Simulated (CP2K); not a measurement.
# BSiH4ClO (SMILES OB[SiH2]Cl): GFN1-xTB, part 2 of 2

CP2K 2026.2. The steps go on from the part before.

## 3. The doublet cation, same level

Contents of molecule.xyz:

```xyz
8

O     -1.560770     0.955330     0.660390
B     -0.237960     0.874840     0.569020
Si     0.708460    -0.497500    -0.505730
Cl     0.740960    -2.263420     0.532010
H     -2.103260     0.312440     0.199700
H      0.314690     1.713600     1.185510
H      2.106030    -0.245880    -0.871910
H      0.031850    -0.849390    -1.768990
```

Contents of molecule.inp:

```
&GLOBAL
  PROJECT_NAME molecule
  RUN_TYPE ENERGY
  PRINT_LEVEL MEDIUM
&END GLOBAL

&FORCE_EVAL
  METHOD QUICKSTEP
  &DFT
    CHARGE 1
    MULTIPLICITY 2
    UNRESTRICTED_KOHN_SHAM T
    &QS
      METHOD XTB
      EPS_DEFAULT 1.0E-10
      &XTB
        GFN_TYPE TBLITE
        &TBLITE
          METHOD GFN1
        &END TBLITE
        CHECK_ATOMIC_CHARGES F
      &END XTB
    &END QS
    &POISSON
      PERIODIC NONE
      POISSON_SOLVER ANALYTIC
    &END POISSON
    &SCF
      SCF_GUESS ATOMIC
      EPS_SCF 1.0E-06
      MAX_SCF 150
      ADDED_MOS 2
      &DIAGONALIZATION
        ALGORITHM STANDARD
      &END DIAGONALIZATION
      &MIXING
        METHOD DIRECT_P_MIXING
        ALPHA 0.4
      &END MIXING
    &END SCF
    &PRINT
      &MOMENTS
        PERIODIC F
        REFERENCE COM
        MAX_MOMENT 1
      &END MOMENTS
      &MO ON
        ENERGIES T
        OCCUPATION_NUMBERS T
        NDIGITS 6
        &EACH
          QS_SCF 0
        &END EACH
        ADD_LAST NUMERIC
      &END MO
      &HIRSHFELD OFF
      &END HIRSHFELD
    &END PRINT
  &END DFT
  &SUBSYS
    &CELL
      ABC 16.2 16 15
      PERIODIC NONE
    &END CELL
    &TOPOLOGY
      COORD_FILE_NAME molecule.xyz
      COORD_FILE_FORMAT XYZ
      &CENTER_COORDINATES
      &END CENTER_COORDINATES
    &END TOPOLOGY
  &END SUBSYS
&END FORCE_EVAL
```

Run with:

```bash
$ OMP_NUM_THREADS=1 cp2k.psmp molecule.inp > molecule.out
```

Output:

```text
CP2K| version string:                                       CP2K version 2026.2
 CP2K| Input file name                                              molecule.inp

 GLOBAL| Basis set file name                                           BASIS_SET
 GLOBAL| Potential file name                                           POTENTIAL
 GLOBAL| Coordinate file name                                       molecule.xyz
 GLOBAL| Method name                                                        CP2K
 GLOBAL| Project name                                                   molecule
 GLOBAL| Run type                                                         ENERGY
 GLOBAL| FFT library                                                       FFTW3
 GLOBAL| Diagonalization library                                       ScaLAPACK
 GLOBAL| Global print level                                               MEDIUM
 GLOBAL| Total number of message passing processes                             1
 GLOBAL| Number of threads for this process                                    1
 GLOBAL| CPU model name                                                  UNKNOWN

 CELL| Volume [angstrom^3]:                                          3888.000000
 CELL| Vector a [angstrom]:      16.200     0.000     0.000   |a| =    16.200000
 CELL| Vector b [angstrom]:       0.000    16.000     0.000   |b| =    16.000000
 CELL| Vector c [angstrom]:       0.000     0.000    15.000   |c| =    15.000000
 CELL| Angle (b,c), alpha [degree]:                                    90.000000
 CELL| Angle (a,c), beta  [degree]:                                    90.000000
 CELL| Angle (a,b), gamma [degree]:                                    90.000000
 CELL| Numerically orthorhombic:                                             YES
 CELL| Periodicity                                                          NONE

 GENERATE|  Preliminary Number of Bonds generated:                             0
 GENERATE|  Achieved consistency in connectivity generation.

                  #####   #####        #     #   #     #       #
                 #     # #     #      #    ##### #     #   # #####  ####
                 #     # #           #       #   ###   #       #   #    #
                 #     #  #####     #        #   #  #  #   #   #   ######
                 #   # #       #   #         #   #   # #   #   #   #
                 #    #  #     #  #          #   #  #  # # #   #    #   #
                  #### #  #####  #           #   ###   ##  #   #     ###

                                   GFN1-xTB
                                 Version 0.0

 xTB| Parameter file                                             xTB1_parameters
 xTB| Basis expansion STO-NG                                                   6
 xTB| Basis expansion STO-NG for Hydrogen                                      4
 xTB| Repulsive pair potential accuracy                               0.1000E-09
 xTB| Repulsive enhancement factor                                      0.000000
 xTB| Halogen interaction potential                                            T
 xTB| Halogen interaction potential cutoff radius                         20.000
 xTB| Nonbonded interactions                                                   F
 xTB| vdW potential type:                                              DFTD3(BJ)
 xTB| D3 Dispersion: Parameter                                         dftd3.dat
 xTB| Huckel constants ks kp kd                        1.850     2.250     2.000
 xTB| Huckel constants ksp k2sh                                  2.080     2.850
 xTB| Mataga-Nishimoto exponent                                            2.000
 xTB| Repulsion potential exponent                                         1.500
 xTB| Coordination number scaling kcn(s) kcn(p) kc     0.006    -0.003    -0.005
 xTB| Electronegativity scaling                                           -0.007
 xTB| Halogen potential scaling kxr kx2                          1.300     0.440
 xTB| SCC mixer:                                                       AUTO
 xTB| tblite accuracy:                                                 1.000E+00
 xTB| tblite SCC mixer damping:                                            0.400
 xTB| tblite SCC mixer iterations:                                           250
 xTB| tblite SCC mixer memory:                                               250
 xTB| tblite SCC mixer solver:                                         GVD
 xTB| tblite SCC mixer omega0:                                         1.000E-02
 xTB| tblite SCC mixer min weight:                                     1.000E+00
 xTB| tblite SCC mixer max weight:                                     1.000E+05
 xTB| tblite SCC mixer weight factor:                                  1.000E-02

 ATOMIC KIND INFORMATION

  1. Atomic kind: O                                     Number of atoms:       1

     Orbital Basis Set                                                 O _STO-6G

       Number of orbital shell sets:                                           2
       Number of orbital shells:                                               2
       Number of primitive Cartesian functions:                               12
       Number of Cartesian basis functions:                                    4
       Number of spherical basis functions:                                    4
       Norm type:                                                              3

     AE Potential information for                                         Oxygen
       Gaussian exponent of the core charge distribution:               3.753049
       Electronic configuration (s p d ...):                       2   4   0   0

[... 125 lines left out ...]
 Number of occupied orbitals:                                                 12
 Number of molecular orbitals:                                                34

 Spin 2

 Number of electrons:                                                         11
 Number of occupied orbitals:                                                 11
 Number of molecular orbitals:                                                13

 Number of orbital functions:                                                 34
 Number of independent orbital functions:                                     34

 SCF WAVEFUNCTION OPTIMIZATION

  Step     Update method      Time    Convergence         Total energy    Change
  ------------------------------------------------------------------------------
     1 TBLite/Diag 0.40E+00    0.0     0.59203899       -12.7856053593 -1.28E+01
     2 TBLite/Diag 0.40E+00    0.0     0.61656875       -13.7283649784 -9.43E-01
     3 TBLite/Diag 0.40E+00    0.0     0.07199209       -13.9077785007 -1.79E-01
     4 TBLite/Diag 0.40E+00    0.0     0.01573367       -13.9259796139 -1.82E-02
     5 TBLite/Diag 0.40E+00    0.0     0.03256710       -13.9481831674 -2.22E-02
     6 TBLite/Diag 0.40E+00    0.0     0.01165613       -13.9507380001 -2.55E-03
     7 TBLite/Diag 0.40E+00    0.0     0.00575311       -13.9512122230 -4.74E-04
     8 TBLite/Diag 0.40E+00    0.0     0.00050017       -13.9512168837 -4.66E-06
     9 TBLite/Diag 0.40E+00    0.0     0.00173227       -13.9512295352 -1.27E-05
    10 TBLite/Diag 0.40E+00    0.0     0.00033625       -13.9512311202 -1.59E-06
    11 TBLite/Diag 0.40E+00    0.0     0.00015162       -13.9512313438 -2.24E-07
    12 TBLite/Diag 0.40E+00    0.0     0.00005909       -13.9512313398  4.05E-09
    13 TBLite/Diag 0.40E+00    0.0     0.00003483       -13.9512313516 -1.18E-08
    14 TBLite/Diag 0.40E+00    0.0     0.00000783       -13.9512313517 -4.99E-11
    15 TBLite/Diag 0.40E+00    0.0     0.00000570       -13.9512313517 -5.75E-11
    16 TBLite/Diag 0.40E+00    0.0     0.00000202       -13.9512313518 -4.44E-11
    17 TBLite/Diag 0.40E+00    0.0     0.00000035       -13.9512313518 -1.44E-13

  *** SCF run converged in    17 steps ***

  Core Hamiltonian energy:                                    -14.17010507617146
  Repulsive potential energy:                                   0.09727983322369
  Electrostatic energy:                                         0.12692966324655
  Self-consistent dispersion energy:                            0.00000000000000
  Non-self consistent dispersion energy:                       -0.00253237163621
  Correction for halogen bonding:                               0.00000000000000
  Electronic entropic energy:                                  -0.00004903529236
  Fermi energy:                                                -0.61547959623502

  Total energy:                                               -13.95123135177299
  Total energy (extrapolated to T->0):                        -13.95120683412681

 MULLIKEN POPULATION ANALYSIS

 # Atom  Element  Kind  Atomic population (alpha,beta)   Net charge  Spin moment
      1   O          1           3.255026     3.198118    -0.453144     0.056908
      2   B          2           1.445687     1.076993     0.477320     0.368694
      3   Si         3           1.925825     1.669189     0.404986     0.256636
[... 4 lines of this table left out ...]
      8   H          5           0.535024     0.467273    -0.002297     0.067751
 # Total charge and spin        11.996049    11.003951     1.000000

 TB_DIPOLE| Dipole type                                             non-periodic
 TB_DIPOLE| Ref. Point [Bohr]      15.68408565      14.26504325      15.12689549
 TB_DIPOLE| Moment [a.u.]          -0.19514224       0.99196567      -0.42278548
 TB_DIPOLE| Moment [Debye]         -0.49600206       2.52132501      -1.07461340
 TB_DIPOLE| Derivative [a.u.]       0.00000000       0.00000000       0.00000000

 MO| ALPHA EIGENVALUES AND OCCUPATION NUMBERS
 MO|
 MO|  Index      Eigenvalue [a.u.]        Eigenvalue [eV]             Occupation
 MO|      1              -1.117245             -30.401786               1.000000
 MO|      2              -1.014353             -27.601954               1.000000
 MO|      3              -0.876978             -23.863778               1.000000
[... 30 lines of this table left out ...]
 MO|     34               1.233857              33.574965               0.000000
 MO| Sum:                                                              11.996049
 MO| E(Fermi):           -0.615480 a.u.        -16.748052 eV

 MO| BETA EIGENVALUES AND OCCUPATION NUMBERS
 MO|
 MO|  Index      Eigenvalue [a.u.]        Eigenvalue [eV]             Occupation
 MO|      1              -1.114692             -30.332317               1.000000
 MO|      2              -1.009654             -27.474090               1.000000
 MO|      3              -0.871032             -23.701988               1.000000
[... 9 lines of this table left out ...]
 MO|     13              -0.488741             -13.299322               0.000000
 MO| Sum:                                                              11.003951
 MO| E(Fermi):           -0.615480 a.u.        -16.748052 eV

 ENERGY| Total FORCE_EVAL ( QS ) energy [hartree]            -13.951231351772989

 MEMORY| Estimated peak process memory [MiB]                                 144

 -------------------------------------------------------------------------------
 ----                             MULTIGRID INFO                            ----
 -------------------------------------------------------------------------------
 total grid count     :          4556              cutoff [a.u.]            1.00

 -------------------------------------------------------------------------------
 -                                                                             -
 -                                T I M I N G                                  -
 -                                                                             -
 -------------------------------------------------------------------------------
 SUBROUTINE                       CALLS  ASD         SELF TIME        TOTAL TIME
                                MAXIMUM       AVERAGE  MAXIMUM  AVERAGE  MAXIMUM
 CP2K                                 1  1.0    0.002    0.002    0.045    0.045
 qs_energies                          1  2.0    0.000    0.000    0.038    0.038
 scf_env_do_scf                       1  3.0    0.000    0.000    0.035    0.035
 scf_env_do_scf_inner_loop           17  4.0    0.001    0.001    0.035    0.035
 qs_scf_new_mos                      17  5.0    0.000    0.000    0.030    0.030
 calculate_dm_sparse                 36  6.0    0.000    0.000    0.016    0.016
 cp_dbcsr_plus_fm_fm_t               36  7.0    0.000    0.000    0.016    0.016
 dbcsr_multiply_generic              36  8.0    0.001    0.001    0.012    0.012
 make_m2s                            72  9.0    0.000    0.000    0.006    0.006
 eigensolver                         35  6.0    0.001    0.001    0.006    0.006
 copy_dbcsr_to_fm                    68  6.4    0.000    0.000    0.006    0.006
 dbcsr_complete_redistribute        139  8.2    0.003    0.003    0.005    0.005
 qs_diis_b_step                      16  6.0    0.000    0.000    0.005    0.005
 cp_fm_syevd                         35  7.0    0.005    0.005    0.005    0.005
 qs_init_subsys                       1  2.0    0.001    0.001    0.004    0.004
 -------------------------------------------------------------------------------

 -------------------------------------------------------------------------------
```

Run time: 0.22 s. Hardware: 1 thread of Arm Neoverse V2, shared host.

## 4. What came out

This closing draws on all 2 parts.

Level: GFN1-xTB.

```
                                                   quantity         value
                             singlet BSiH4ClO: total energy  -14.45914 Eh
singlet BSiH4ClO: dipole moment (from atomic charges alone)        0.91 D
                              singlet BSiH4ClO: HOMO energy     -11.05 eV
                              singlet BSiH4ClO: LUMO energy      -7.44 eV
                            singlet BSiH4ClO: HOMO–LUMO gap       3.61 eV
                               doublet cation: total energy  -13.95123 Eh
         doublet cation: HOMO energy (highest over α and β)     -16.89 eV
          doublet cation: LUMO energy (lowest over α and β)     -16.61 eV
         vertical ionisation energy (to the doublet cation)     13.821 eV
```

What this shows: The vertical ionisation energy comes to 13.82 eV (319 kcal/mol). No empirical shift is applied, and without it xTB methods put this difference several eV too high. The dipole (singlet BSiH4ClO) comes from point charges on the atoms alone, without atomic dipoles, so it is partial.
